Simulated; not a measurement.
# AlN: the cost of one run

Program: an electronic-structure code. Level of theory: DFT PBE+D3(BJ), scalar-relativistic, plane waves, PAW. These are calculated values, not measurements.

5 further runs of the same task are left out: 1 that didn't finish, 4 set aside as unsound or not needed.

## (1) The starting structure

The structure is hexagonal, space group P-6m2 (No. 187). The conventional cell has a = 3.121 Å, b = 3.121 Å, c = 28.000 Å, α = 90.00°, β = 90.00°, γ = 120.00°. Al (site symmetry -6m2) has 3 N at 1.80 Å as nearest neighbours. N (site symmetry -6m2) has 3 Al at 1.80 Å as nearest neighbours.

As a file:

```cif
data_structure
_symmetry_space_group_name_H-M 'P 1'
_symmetry_Int_Tables_number 1
_cell_length_a 3.1211
_cell_length_b 3.1211
_cell_length_c 28.0000
_cell_angle_alpha 90.000
_cell_angle_beta 90.000
_cell_angle_gamma 120.000
_cell_volume 236.21
loop_
_atom_site_label
_atom_site_type_symbol
_atom_site_fract_x
_atom_site_fract_y
_atom_site_fract_z
_atom_site_occupancy
Al1 Al 0.33333 0.66667 0.50000 1
N1 N 0.66667 0.33333 0.50000 1
```

This sheet was relaxed beforehand with the same method; its gap on the mesh is 2.92 eV.

## (3) Plan of the scan

Atoms count from 1 in the order of the input.

The upper layer of a bilayer is slid over the lower one; relaxed at each slide: nothing; the origin of the map has Al3 above Al1; the distance between the facing planes is held at 4.10 Å.

First coordinate, slide of the upper layer along the first cell vector, from Al3 above Al1: 6 values from 0.000 to 0.833, periodic. Second coordinate, slide of the upper layer along the second cell vector, from Al3 above Al1: 6 values from 0.000 to 0.833, periodic.

Nothing else is relaxed. Points are written as (first, second).

The two vectors of the plane (Å): (3.121, 0.000, 0.000); (-1.560, 2.703, 0.000).

(The set-up runs are not shown.)

## (4) The run at (0/6, 0/6) of the map's two axes

The input, input.yaml:

```yaml
crystal:
  lattice:
    - [3.1210849907, 0.0, 0.0]
    - [-1.5605424954, 2.7029388893, 0.0]
    - [0.0, 0.0, 17.5]
  atoms:
    - { symbol: Al, position: [0.3333333333, 0.6666666667, 0.2571428571] }
    - { symbol: "N", position: [0.6666666667, 0.3333333333, 0.2571428571] }
    - { symbol: Al, position: [0.3333333333, 0.6666666667, 0.4914285714] }
    - { symbol: "N", position: [0.0, 1.0, 0.4914285714] }
basis:
  ecutwfc: 420
kpoints:
  mp_grid: { grid: [9, 9, 1] }
hamiltonian:
  xc: pbe
  pseudopotentials: { kind: paw, paw: { folder: soft_1 } }
  dispersion: d3bj
scf:
  occupations: { method: gaussian, width: 0.05 }
output:
  forces: true
  eigenvalues: true
  write_density: true
  write_potential: true
  elf: true
  volumetric_format: npy
efield:
  axis: 3
  dipole_correction: true
  ramp_width: 0.04
```

Started as:

```
$ dft run input.yaml --threads 1 --pin off --max-ram 3072MiB --backend cpu --events-out ev --progress --plain --runs-dir out
```

What time and memory should one allow on 1 thread of AMD EPYC 9R45 (Zen 5), shared host?

About 1.1 s, with a peak of 0.38 GiB.
